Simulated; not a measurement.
# ZrSn3O8: the cell at several levels of theory, part 3 of 3

The system is ZrSn3O8 built on the tetragonal host prototype, a generated structure that needn't be the ground state.

Plane waves. The steps go on from the part before.

### Step 4. PBEsol: cell and atoms

The cell of step 2 is the starting point.

Input file input.yaml:

```yaml
crystal:
  lattice:
    - [3.5377692074, 0.0, 0.0]
    - [0.0, 7.346426371, 0.0]
    - [0.0, 0.0, 5.4877781783]
  atoms:
    - { symbol: Sn, position: [0.5, 0.2516714518, 0.4921237122] }
    - { symbol: Sn, position: [0.0, 0.0, 0.0139140798] }
    - { symbol: O, position: [0.5, 0.0, 0.3264005126] }
    - { symbol: O, position: [0.0, 0.24874545, 0.1787265568] }
    - { symbol: O, position: [0.0, 0.2598741439, 0.6789257755] }
    - { symbol: O, position: [0.5, 0.0, 0.825843161] }
    - { symbol: Sn, position: [0.5, 0.7483285482, 0.4921237122] }
    - { symbol: Zr, position: [0.0, 0.5, -0.0027871315] }
    - { symbol: O, position: [0.5, 0.5, 0.3143097918] }
    - { symbol: O, position: [0.0, 0.75125455, 0.1787265568] }
    - { symbol: O, position: [0.0, 0.7401258561, 0.6789257755] }
    - { symbol: O, position: [0.5, 0.5, 0.8227674974] }
kpoints:
  mp_grid: { grid: [6, 4, 4] }
hamiltonian:
  xc: pbesol
scf:
  occupations: { method: fermi_dirac, width: 0.02 }
relax:
  f_tol: 0.005
  cell: {}
```

What it wrote:

```text
[... 5 set-up lines as earlier in the session ...]
Functional definition: PBEsol
  exchange = pbesol_x
  correlation = pbesol_c
Crystal: 12 atoms, lattice volume = 142.627 Å³
Basis set: ecut = 420 eV, 2785 PW (Γ), exchange–correlation on 48×100×80 points (8 copies of the dense FFT grid, shifted against one another)
Bands: 63, of which v1, the nominal top of the filled ones, is band 51 counted from 1 (50 counted from 0)
[... 2 set-up lines as earlier in the session ...]
k-points: 36 of 96 (time reversal used)
[... 4 set-up lines as earlier in the session ...]
PAW frozen core: Sn, regenerated for the run's functional, and the local potential with it (the file was generated under x = pbe(κ = 0.804, μ = 0.2195149727645171), c = pbe(β = 0.06672455060314922))
PAW frozen core: O, regenerated for the run's functional, and the local potential with it (the file was generated under x = pbe(κ = 0.804, μ = 0.2195149727645171), c = pbe(β = 0.06672455060314922))
PAW frozen core: Zr, regenerated for the run's functional, and the local potential with it (the file was generated under x = pbe(κ = 0.804, μ = 0.2195149727645171), c = pbe(β = 0.06672455060314922))
[... 5 set-up lines as earlier in the session ...]
Functional: x = pbesol(κ = 0.804, μ = 0.12345679012345678), c = pbesol(β = 0.046)
SCF iter   1: F=—  HF=-26468.940680 eV  |F-HF|=—  |Δ(HF+E_count)|=         —  Δρ=1.76e-2  dr2=3.59e-1  ethr=1.77e-3  ⟨swp⟩=6.0  Hψ=8888  notcnv=0  defer=1
preconditioner: auto → Resta (q_TF=auto, 2.580 Å⁻¹)  ε∞=4.0  [insulator: Δε(μ)=1.276 eV  Ē_g=17.850 eV  σ=0.020 eV  W_gap=1.00  n_scr=44 (ndim 8)  ℏωp=31.1 eV  f_vac=0.026  D(μ)=0.00/eV (n_scr^D=0)  ε∞_Penn≈4.0]
SCF iter   2: F=—  HF=-26468.852466 eV  |F-HF|=—  |Δ(HF+E_count)|=   8.82e-2  Δρ=3.85e-3  dr2=1.21e-2  ethr=3.52e-4  ⟨swp⟩=2.0  Hψ=3659  notcnv=0  defer=239
SCF iter   3: F=—  HF=-26468.850373 eV  |F-HF|=—  |Δ(HF+E_count)|=   2.09e-3  Δρ=1.56e-3  dr2=2.17e-3  ethr=1.18e-5  ⟨swp⟩=2.7  Hψ=3734  notcnv=0  defer=239
SCF iter   4: F=—  HF=-26468.850553 eV  |F-HF|=—  |Δ(HF+E_count)|=   1.80e-4  Δρ=8.14e-4  dr2=7.78e-4  ethr=2.13e-6  ⟨swp⟩=2.1  Hψ=3532  notcnv=0  defer=239
SCF iter   5: F=—  HF=-26468.850670 eV  |F-HF|=—  |Δ(HF+E_count)|=   1.17e-4  Δρ=2.03e-4  dr2=5.50e-5  ethr=7.62e-7  ⟨swp⟩=2.0  Hψ=3001  notcnv=0  defer=239
SCF iter   6: F=—  HF=-26468.850177 eV  |F-HF|=—  |Δ(HF+E_count)|=   4.92e-4  Δρ=9.35e-5  dr2=1.12e-5  ethr=5.39e-8  ⟨swp⟩=2.0  Hψ=2971  notcnv=0  defer=239
SCF iter   7: F=—  HF=-26468.850178 eV  |F-HF|=—  |Δ(HF+E_count)|=   5.23e-7  Δρ=3.95e-5  dr2=2.09e-6  ethr=1.10e-8  ⟨swp⟩=2.0  Hψ=3026  notcnv=0  defer=239
SCF iter   8: F=—  HF=-26468.850179 eV  |F-HF|=—  |Δ(HF+E_count)|=   9.09e-7  Δρ=1.06e-5  dr2=1.85e-7  ethr=2.05e-9  ⟨swp⟩=2.0  Hψ=2825  notcnv=0  defer=239
SCF iter   9: F=-26468.850179 eV  HF=-26468.850179 eV  |F-HF|=6.84e-8  |Δ(HF+E_count)|=   1.54e-7  Δρ=9.00e-6  dr2=9.78e-8  ethr=9.80e-11  ⟨swp⟩=5.0  Hψ=7779  notcnv=0
SCF 1 converged in 9 iterations: F = -26468.850179 eV  dr2 = 9.78e-8
relax step   1: F+E_penalty+E_count = -26468.85017900 eV  Δ(F+E_penalty+E_count) = +0.000e0 eV  max|allowed force component| = 7.296e-2 eV/Å  Δτ_max = 0.0000 Å  P = -6.324 GPa  Ω = 142.627 Å³  (9 SCF iters, dr2 threshold 1.00e-7 eV, accepted)
Crystal: 12 atoms, lattice volume = 135.962 Å³
Basis set: ecut = 420 eV, 2651 PW (Γ), exchange–correlation on 48×100×80 points (8 copies of the dense FFT grid, shifted against one another)
Initial density: handed on by an earlier stage of this run
Initial wavefunctions: those handed on with the density
iter 1 solved again at ethr=8.14e-5 eV; its pass at ethr=3.10e-3 eV (dr2=8.30e-2 eV) is discarded
SCF iter   1: F=—  HF=-26469.008927 eV  |F-HF|=—  |Δ(HF+E_count)|=         —  Δρ=8.30e-3  dr2=8.34e-2  ethr=8.14e-5  ⟨swp⟩=3.7  Hψ=10113  notcnv=0
preconditioner: auto → Resta (q_TF=auto, 2.601 Å⁻¹)  ε∞=4.0  [insulator: Δε(μ)=1.750 eV  Ē_g=18.252 eV  σ=0.020 eV  W_gap=1.00  n_scr=44 (ndim 8)  ℏωp=31.8 eV  f_vac=0.016  D(μ)=0.00/eV (n_scr^D=0)  ε∞_Penn≈4.0]
SCF iter   2: F=—  HF=-26468.988491 eV  |F-HF|=—  |Δ(HF+E_count)|=   2.04e-2  Δρ=3.40e-3  dr2=1.36e-2  ethr=8.14e-5  ⟨swp⟩=3.6  Hψ=3667  notcnv=0
SCF iter   3: F=—  HF=-26468.986041 eV  |F-HF|=—  |Δ(HF+E_count)|=   2.45e-3  Δρ=1.47e-3  dr2=3.09e-3  ethr=1.33e-5  ⟨swp⟩=3.5  Hψ=3607  notcnv=0  defer=1
SCF iter   4: F=—  HF=-26468.985707 eV  |F-HF|=—  |Δ(HF+E_count)|=   3.34e-4  Δρ=5.52e-4  dr2=4.40e-4  ethr=3.03e-6  ⟨swp⟩=2.2  Hψ=3491  notcnv=0  defer=1
SCF iter   5: F=—  HF=-26468.985407 eV  |F-HF|=—  |Δ(HF+E_count)|=   2.99e-4  Δρ=3.25e-4  dr2=1.34e-4  ethr=4.31e-7  ⟨swp⟩=2.1  Hψ=3250  notcnv=0  defer=1
SCF iter   6: F=—  HF=-26468.985414 eV  |F-HF|=—  |Δ(HF+E_count)|=   6.50e-6  Δρ=9.00e-5  dr2=8.35e-6  ethr=1.31e-7  ⟨swp⟩=2.0  Hψ=3068  notcnv=0  defer=1
SCF iter   7: F=—  HF=-26468.985421 eV  |F-HF|=—  |Δ(HF+E_count)|=   7.08e-6  Δρ=6.93e-5  dr2=5.42e-6  ethr=8.19e-9  ⟨swp⟩=2.0  Hψ=3386  notcnv=0  defer=1
SCF iter   8: F=-26468.985421 eV  HF=-26468.985421 eV  |F-HF|=1.25e-7  |Δ(HF+E_count)|=   3.21e-7  Δρ=1.04e-5  dr2=9.29e-8  ethr=1.18e-9  ⟨swp⟩=3.5  Hψ=8442  notcnv=0
SCF 2 converged in 8 iterations: F = -26468.985421 eV  dr2 = 9.29e-8
relax step   2: F+E_penalty+E_count = -26468.98542071 eV  Δ(F+E_penalty+E_count) = -1.352e-1 eV  max|allowed force component| = 1.657e-1 eV/Å  Δτ_max = 0.0368 Å  P = +1.855 GPa  Ω = 135.962 Å³  energy of the carried Pulay correction = +3.555e-2 eV  (8 SCF iters, dr2 threshold 1.20e-6 eV, accepted)
Crystal: 12 atoms, lattice volume = 137.174 Å³
Basis set: ecut = 420 eV, 2667 PW (Γ), exchange–correlation on 48×100×80 points (8 copies of the dense FFT grid, shifted against one another)
iter 1 solved again at ethr=3.99e-6 eV; its pass at ethr=3.10e-3 eV (dr2=4.07e-3 eV) is discarded
SCF iter   1: F=—  HF=-26468.987562 eV  |F-HF|=—  |Δ(HF+E_count)|=         —  Δρ=1.75e-3  dr2=4.20e-3  ethr=3.99e-6  ⟨swp⟩=4.0  Hψ=9570  notcnv=0  defer=3
preconditioner: auto → Resta (q_TF=auto, 2.597 Å⁻¹)  ε∞=4.0  [insulator: Δε(μ)=1.648 eV  Ē_g=18.191 eV  σ=0.020 eV  W_gap=1.00  n_scr=44 (ndim 8)  ℏωp=31.7 eV  f_vac=0.024  D(μ)=0.00/eV (n_scr^D=0)  ε∞_Penn≈4.0]
SCF iter   2: F=—  HF=-26468.986850 eV  |F-HF|=—  |Δ(HF+E_count)|=   7.12e-4  Δρ=7.27e-4  dr2=7.25e-4  ethr=3.99e-6  ⟨swp⟩=2.4  Hψ=3508  notcnv=0
SCF iter   3: F=—  HF=-26468.986641 eV  |F-HF|=—  |Δ(HF+E_count)|=   2.09e-4  Δρ=3.31e-4  dr2=1.47e-4  ethr=7.11e-7  ⟨swp⟩=2.7  Hψ=3923  notcnv=0
SCF iter   4: F=—  HF=-26468.986623 eV  |F-HF|=—  |Δ(HF+E_count)|=   1.74e-5  Δρ=1.19e-4  dr2=1.96e-5  ethr=1.44e-7  ⟨swp⟩=2.0  Hψ=3289  notcnv=0  defer=1
SCF iter   5: F=—  HF=-26468.986626 eV  |F-HF|=—  |Δ(HF+E_count)|=   2.86e-6  Δρ=6.95e-5  dr2=5.86e-6  ethr=1.92e-8  ⟨swp⟩=2.0  Hψ=3170  notcnv=0  defer=1
SCF iter   6: F=-26468.986626 eV  HF=-26468.986626 eV  |F-HF|=2.07e-7  |Δ(HF+E_count)|=   1.06e-7  Δρ=1.87e-5  dr2=3.89e-7  ethr=1.18e-9  ⟨swp⟩=3.9  Hψ=8878  notcnv=0
SCF 3 converged in 6 iterations: F = -26468.986626 eV  dr2 = 3.89e-7
relax step   3: F+E_penalty+E_count = -26468.98662607 eV  Δ(F+E_penalty+E_count) = -1.205e-3 eV  max|allowed force component| = 6.102e-2 eV/Å  Δτ_max = 0.0120 Å  P = +0.066 GPa  Ω = 137.174 Å³  energy of the carried Pulay correction = +2.896e-2 eV  (6 SCF iters, dr2 threshold 1.20e-6 eV, accepted)
[... from here on, the SCF cycles and remarks between the steps are left out ...]
relax step   4: F+E_penalty+E_count = -26468.98751730 eV  Δ(F+E_penalty+E_count) = -8.912e-4 eV  max|allowed force component| = 2.994e-2 eV/Å  Δτ_max = 0.0061 Å  P = -0.006 GPa  Ω = 137.137 Å³  energy of the carried Pulay correction = +2.916e-2 eV  (5 SCF iters, dr2 threshold 2.33e-7 eV, accepted)
relax step   5: F+E_penalty+E_count = -26468.98824794 eV  Δ(F+E_penalty+E_count) = -7.306e-4 eV  max|allowed force component| = 1.665e-2 eV/Å  Δτ_max = 0.0024 Å  P = +0.023 GPa  Ω = 137.050 Å³  energy of the carried Pulay correction = +2.963e-2 eV  (5 SCF iters, dr2 threshold 5.60e-8 eV, accepted)
relax step   6: F+E_penalty+E_count = -26468.98884279 eV  Δ(F+E_penalty+E_count) = -5.949e-4 eV  max|allowed force component| = 8.627e-3 eV/Å  Δτ_max = 0.0060 Å  P = +0.005 GPa  Ω = 136.977 Å³  energy of the carried Pulay correction = +3.002e-2 eV  (7 SCF iters, dr2 threshold 3.88e-8 eV, accepted)
relax step   7: F+E_penalty+E_count = -26468.98882871 eV  Δ(F+E_penalty+E_count) = +1.408e-5 eV  max|allowed force component| = 1.225e-2 eV/Å  Δτ_max = 0.0039 Å  P = +0.009 GPa  Ω = 136.980 Å³  energy of the carried Pulay correction = +3.001e-2 eV  (7 SCF iters, dr2 threshold 4.65e-9 eV, rejected (line search))
relax step   8: F+E_penalty+E_count = -26468.98881574 eV  Δ(F+E_penalty+E_count) = +2.705e-5 eV  max|allowed force component| = 2.942e-3 eV/Å  Δτ_max = 0.0019 Å  P = -0.005 GPa  Ω = 136.989 Å³  energy of the carried Pulay correction = +2.996e-2 eV  (8 SCF iters, accepted)
relax step   9: F+E_penalty+E_count = -26468.96458390 eV  Δ(F+E_penalty+E_count) = +2.423e-2 eV  max|allowed force component| = 3.617e-3 eV/Å  Δτ_max = 0.0000 Å  P = -0.286 GPa  Ω = 136.989 Å³  stress off target by 3.42e-1 GPa  SCF on the basis re-selected at this cell (its energy is not comparable with the rows above)  (7 SCF iters)
relax step  10: F+E_penalty+E_count = -26468.96693096 eV  Δ(F+E_penalty+E_count) = -2.347e-3 eV  max|allowed force component| = 2.154e-2 eV/Å  Δτ_max = 0.0035 Å  P = +0.217 GPa  Ω = 136.588 Å³  energy of the carried Pulay correction = +2.169e-3 eV  (6 SCF iters, dr2 threshold 2.92e-7 eV, accepted)
relax step  11: F+E_penalty+E_count = -26468.96633891 eV  Δ(F+E_penalty+E_count) = +5.920e-4 eV  max|allowed force component| = 1.660e-3 eV/Å  Δτ_max = 0.0009 Å  P = +0.003 GPa  Ω = 136.719 Å³  energy of the carried Pulay correction = +1.462e-3 eV  (5 SCF iters, dr2 threshold 1.50e-7 eV, accepted)
iter 1 solved again at ethr=1.22e-7 eV; its pass at ethr=3.10e-3 eV (dr2=1.24e-4 eV) is discarded
SCF iter   1: F=—  HF=-26468.964501 eV  |F-HF|=—  |Δ(HF+E_count)|=         —  Δρ=2.14e-5  dr2=1.48e-7  ethr=1.22e-7  ⟨swp⟩=3.3  Hψ=15079  notcnv=0
preconditioner: auto → Resta (q_TF=auto, 2.598 Å⁻¹)  ε∞=4.0  [insulator: Δε(μ)=1.677 eV  Ē_g=18.193 eV  σ=0.020 eV  W_gap=1.00  n_scr=42 (ndim 8)  ℏωp=31.8 eV  f_vac=0.023  D(μ)=0.00/eV (n_scr^D=0)  ε∞_Penn≈4.0]
SCF iter   2: F=—  HF=-26468.964954 eV  |F-HF|=—  |Δ(HF+E_count)|=   4.53e-4  Δρ=1.14e-5  dr2=5.27e-8  ethr=1.45e-10  ⟨swp⟩=3.0  Hψ=4548  notcnv=0
SCF iter   3: F=—  HF=-26468.964954 eV  |F-HF|=—  |Δ(HF+E_count)|=   3.18e-8  Δρ=5.25e-6  dr2=1.47e-8  ethr=5.17e-11  ⟨swp⟩=2.0  Hψ=2900  notcnv=0
SCF iter   4: F=—  HF=-26468.964954 eV  |F-HF|=—  |Δ(HF+E_count)|=   8.96e-9  Δρ=1.17e-6  dr2=1.61e-9  ethr=1.44e-11  ⟨swp⟩=2.0  Hψ=3127  notcnv=0
SCF iter   5: F=—  HF=-26468.964954 eV  |F-HF|=—  |Δ(HF+E_count)|=  4.00e-11  Δρ=5.74e-7  dr2=3.51e-10  ethr=1.58e-12  ⟨swp⟩=2.0  Hψ=3260  notcnv=0
SCF iter   6: F=-26468.964954 eV  HF=-26468.964954 eV  |F-HF|=1.82e-11  |Δ(HF+E_count)|=  1.56e-10  Δρ=2.73e-7  dr2=8.85e-11  ethr=1.00e-12  ⟨swp⟩=5.1  Hψ=7694  notcnv=0
SCF 12 converged in 6 iterations: F = -26468.964954 eV  dr2 = 8.85e-11
relax step  12: F+E_penalty+E_count = -26468.96495391 eV  Δ(F+E_penalty+E_count) = +1.385e-3 eV  max|allowed force component| = 1.542e-3 eV/Å  Δτ_max = 0.0000 Å  P = -0.006 GPa  Ω = 136.719 Å³  stress off target by 1.01e-2 GPa  SCF on the basis re-selected at this cell (its energy is not comparable with the rows above)  (6 SCF iters)
basis re-selected at this cell: Δ(F+E_penalty+E_count) = +1.385e-3 eV, ΔP = -0.009 GPa vs the last step (what re-selecting the basis moved, of the pressure what is left beyond the Pulay correction that the steps carried, after the strain that the cell walked since its last selection, with what the two solves' SCF thresholds leave and, on support functions, any second-order correction that the steps lacked; it is no measure of the basis error at this ecutwfc). This SCF's stress stands 1.01e-2 GPa from its target on what of the cell is left free (relax.cell.stress_tol is 5.00e-2 GPa) and its largest allowed force component is 1.54e-3 eV/Å (relax.f_tol is 5.00e-3 eV/Å): within both
SCF converged after 6 iterations
Free energy (F): -26468.964954 eV
Harris-Foulkes:  -26468.964954 eV  (|F-HF|=1.82e-11)
Internal energy: -26468.964954 eV  (E = F + TS)
E sigma→0 (E₀):  -26468.964954 eV
Fermi energy:    11.148287 eV
--- Per-component energies (eV) ---
  E_band       = -185.425307
  E_kinetic    = 2305.431483
  E_local      = -4996.069552  (includes V_loc(G=0)·N_el)
  E_nonlocal   = 381.589367
  E_hartree    = 2413.499257
  E_xc         = -1875.458356
  E_vxc        = -1224.720882  (∫ρ·V_xc dr)
  E_paw        = -16344.668422  (= ΣΔE_a)
  E_vpaw       = -1478.674350  (= ΣTr[D̂ρ^β])
  E_aug_tail   = 0.019733  (compensation charges beyond the density's cutoff)
  E_ewald      = -8354.611006
  E_core_change = 1.302543  (= ΣΔE_core)
  E_smearing   = -0.000000  (= −TS)
  E_closure    = 0.000000  (closes the sum)
  Σ components = -26468.964954   (vs F -26468.964954, Δ=0.00e0)
--- Forces (eV/Å), atoms counted from 1 ---
  atom   1  Sn     0.00000000    -0.00037395     0.00055148
  atom   2  Sn    -0.00000000     0.00000000    -0.00073491
  atom   3  O      0.00000000    -0.00000000    -0.00114550
  atom   4  O      0.00000000     0.00154174     0.00029308
  atom   5  O     -0.00000000    -0.00035331     0.00027230
  atom   6  O     -0.00000000     0.00000000    -0.00016501
  atom   7  Sn     0.00000000     0.00037395     0.00055148
  atom   8  Zr    -0.00000000     0.00000000    -0.00138258
  atom   9  O     -0.00000000     0.00000000     0.00017586
  atom  10  O     -0.00000000    -0.00154174     0.00029308
  atom  11  O      0.00000000     0.00035331     0.00027230
  atom  12  O      0.00000000    -0.00000000     0.00102144
  max |Σ_I F_I| component: 3.05e-6 eV/Å
--- Stress (GPa, compression-positive) ---
        0.000560      -0.000000       0.000000
       -0.000000      -0.008383      -0.000000
        0.000000      -0.000000      -0.010107
  P = ⅓ Tr σ = -0.0060 GPa (-0.060 kbar)
--- Band table (eV; the first three rows and the last of 36) ---
  k-point 0: bands = ["-36.6969", "-15.0269", "-14.9970", "-14.7597", "-10.2823", "-10.0102", "-10.0001", "-9.9641", "-9.7690", "-9.6578", "-9.6517", "-9.6269", "-9.6144", "-9.5417", "-9.5417", "-9.5319", "-9.4621", "-9.4332", "-9.3811", "-8.3086", "-6.7643", "-6.4459", "-6.1206", "-5.6983", "-5.5864", "-5.2755", "-4.8775", "3.7319", "3.7444", "5.2407", "5.6678", "5.9743", "6.1648", "6.9347", "6.9382", "7.0582", "7.3761", "7.5990", "7.8999", "8.6873", "8.7317", "8.8845", "8.9328", "9.0506", "9.3468", "9.5323", "9.7492", "9.7746", "9.9264", "10.0852", "10.2502", "11.9795", "13.8456", "14.7307", "15.3059", "16.2102", "16.9858", "17.6758", "17.9112", "18.1918", "19.0764", "19.3855", "19.8725"]
  k-point 1: bands = ["-36.6969", "-15.0310", "-14.9953", "-14.7596", "-10.2643", "-10.0781", "-10.0284", "-9.9305", "-9.7467", "-9.6531", "-9.6434", "-9.6291", "-9.6195", "-9.5552", "-9.5350", "-9.5330", "-9.4572", "-9.4321", "-9.3801", "-8.0972", "-6.7661", "-6.4934", "-6.3857", "-5.7797", "-5.5594", "-5.2373", "-4.8450", "3.9342", "4.1777", "5.6079", "5.6898", "6.0071", "6.3005", "6.8561", "6.8762", "7.1609", "7.4802", "7.7192", "8.0450", "8.2200", "8.5784", "8.5968", "8.7661", "8.8843", "8.8884", "9.3229", "9.3482", "9.4835", "9.6179", "10.1054", "10.2768", "12.8745", "14.0074", "14.9049", "15.3947", "15.8000", "17.2277", "17.4598", "17.7868", "18.4694", "18.7556", "19.1679", "19.7922"]
  k-point 2: bands = ["-36.6969", "-15.0351", "-14.9936", "-14.7596", "-10.2368", "-10.1326", "-10.0529", "-9.9197", "-9.7278", "-9.6479", "-9.6324", "-9.6312", "-9.6244", "-9.5705", "-9.5383", "-9.5250", "-9.4533", "-9.4311", "-9.3791", "-7.6268", "-7.3812", "-6.3046", "-6.2025", "-5.9309", "-5.8817", "-5.1039", "-4.8177", "4.1380", "4.8703", "5.7384", "5.9529", "6.0264", "6.5847", "6.7934", "6.8849", "7.1824", "7.2864", "7.5183", "7.7253", "7.9867", "8.4647", "8.5787", "8.6404", "8.6987", "8.9142", "8.9464", "9.1152", "9.1230", "9.2816", "10.1254", "10.3024", "13.7495", "14.1564", "15.0668", "15.2633", "15.4808", "17.0402", "17.3872", "17.6757", "18.7465", "19.0045", "19.1236", "19.5213"]
  k-point 35: bands = ["-36.6725", "-15.3836", "-14.9669", "-14.8925", "-10.0966", "-10.0708", "-10.0663", "-9.9159", "-9.8802", "-9.7502", "-9.6828", "-9.6270", "-9.6058", "-9.5207", "-9.5063", "-9.4918", "-9.4880", "-9.4396", "-9.4245", "-6.3355", "-6.3315", "-6.2309", "-6.0258", "-5.7729", "-5.7545", "-5.4625", "-5.0060", "3.3570", "3.3592", "3.4876", "5.2923", "5.6157", "5.6674", "6.2018", "7.2779", "7.3158", "7.3450", "7.5606", "7.6020", "7.6930", "7.7643", "8.4462", "8.4913", "8.8288", "9.4240", "9.4947", "9.5791", "9.6310", "9.7260", "9.7457", "9.7518", "15.1881", "15.3876", "15.4203", "15.5931", "16.1771", "16.9999", "17.5004", "18.8585", "19.3076", "19.5300", "19.7613", "20.0091"]
--- Relaxed structure (10 steps of the walk, 9 accepted, 2 SCFs on fresh bases) ---
  F+E_penalty+E_count = -26468.96495391 eV   max|allowed force component| = 1.542e-3 eV/Å   (the final SCF, on the basis selected at the relaxed cell)
  cell:  # Å, volume = 136.7187 Å³
    - [3.51733729554715, 2.7883235563571453e-18, 5.4491050848181685e-18]
    - [5.790149810353806e-18, 7.242120304886685, -1.3204739085755732e-32]
    - [8.452637304089596e-18, -9.863935925501076e-33, 5.367202928732048]
  atoms:
    - { symbol: Sn, position: [0.5, 0.25103635874222957, 0.4945068181783636] }
    - { symbol: Sn, position: [3.0550518707722256e-19, 6.149260638962363e-21, 0.010366180348024322] }
    - { symbol: O, position: [0.5, 6.149260638962411e-21, 0.32082980153727997] }
    - { symbol: O, position: [-3.5212267800620984e-19, 0.2483002286222064, 0.1834118483127828] }
    - { symbol: O, position: [-3.1132519477250018e-19, 0.2582660635044731, 0.6846939829680382] }
    - { symbol: O, position: [0.5, 6.149260638961983e-21, 0.8189735169012188] }
    - { symbol: Sn, position: [0.5, 0.7489636412577706, 0.4945068181783636] }
    - { symbol: Zr, position: [1.4729467614792894e-20, 0.5000000000000001, -0.0029581880721596576] }
    - { symbol: O, position: [0.5, 0.5000000000000001, 0.3111830527634854] }
    - { symbol: O, position: [-4.547665134712631e-19, 0.7516997713777936, 0.1834118483127828] }
    - { symbol: O, position: [-6.820610753158224e-19, 0.7417339364955273, 0.6846939829680382] }
    - { symbol: O, position: [0.5, 0.5000000000000001, 0.8163803377037822] }
```

Run time: 69 s. Hardware: 1 × NVIDIA H100 80GB HBM3 with 2 threads of AMD EPYC 7R13 (Zen 3), shared host; peak host memory 1.1 GiB.

The steps:

| step | energy change (meV/atom) | largest force (eV/Å) | pressure (GPa) | volume (Å³/atom) |
| --- | --- | --- | --- | --- |
| 1 | 0.0 | 0.0730 | -6.32 | 11.886 |
| 2 | -11.3 | 0.1657 | 1.86 | 11.330 |
| 3 | -11.4 | 0.0610 | 0.07 | 11.431 |
| 4 | -11.4 | 0.0299 | -0.01 | 11.428 |
| 5 | -11.5 | 0.0167 | 0.02 | 11.421 |
| 6 | -11.6 | 0.0086 | 0.00 | 11.415 |
| 7* | -11.6 | 0.0122 | 0.01 | 11.415 |
| 8 | -11.6 | 0.0029 | -0.01 | 11.416 |
| 9 | -9.5 | 0.0036 | -0.29 | 11.416 |
| 10 | -9.7 | 0.0215 | 0.22 | 11.382 |
| 11 | -9.7 | 0.0017 | 0.00 | 11.393 |
| 12 | -9.6 | 0.0015 | -0.01 | 11.393 |

A star marks a trial step that the optimiser took back.

Steps 9, 12 solve the same cell on a plane-wave basis chosen anew, so the energy can jump there without a move.

The table lists every geometry solved, with passes on a fresh basis, whose energies don't compare exactly with the rows above.

```
                       before   after   change
                a (Å)   3.538   3.517  -0.58 %
                b (Å)   7.346   7.242  -1.42 %
                c (Å)   5.488   5.367  -2.20 %
     volume (Å³/atom)  11.886  11.393  -4.14 %
shortest distance (Å)   2.011   2.008  -0.15 %
          space group    Pmm2    Pmm2     same
```

### Step 5. The cells side by side

What follows sums up all 3 parts.

```
 level  a (Å)  b (Å)  c (Å)  volume (Å³/atom)  space group  SCF geometries
   PBE  3.538  7.346  5.488            11.886         Pmm2              19
r2SCAN  3.516  7.236  5.395            11.438         Pmm2              12
PBEsol  3.517  7.242  5.367            11.393         Pmm2              12
```

In words: The first relaxation changed the volume by +37.0 % from the start. The volume runs from PBEsol (least) to PBE (most), a spread of 4.3 %, or 1.4 % in length if all axes shared it alike. The meshes differ: PBE 8×4×6, r2SCAN 6×4×4, PBEsol 6×4×4.
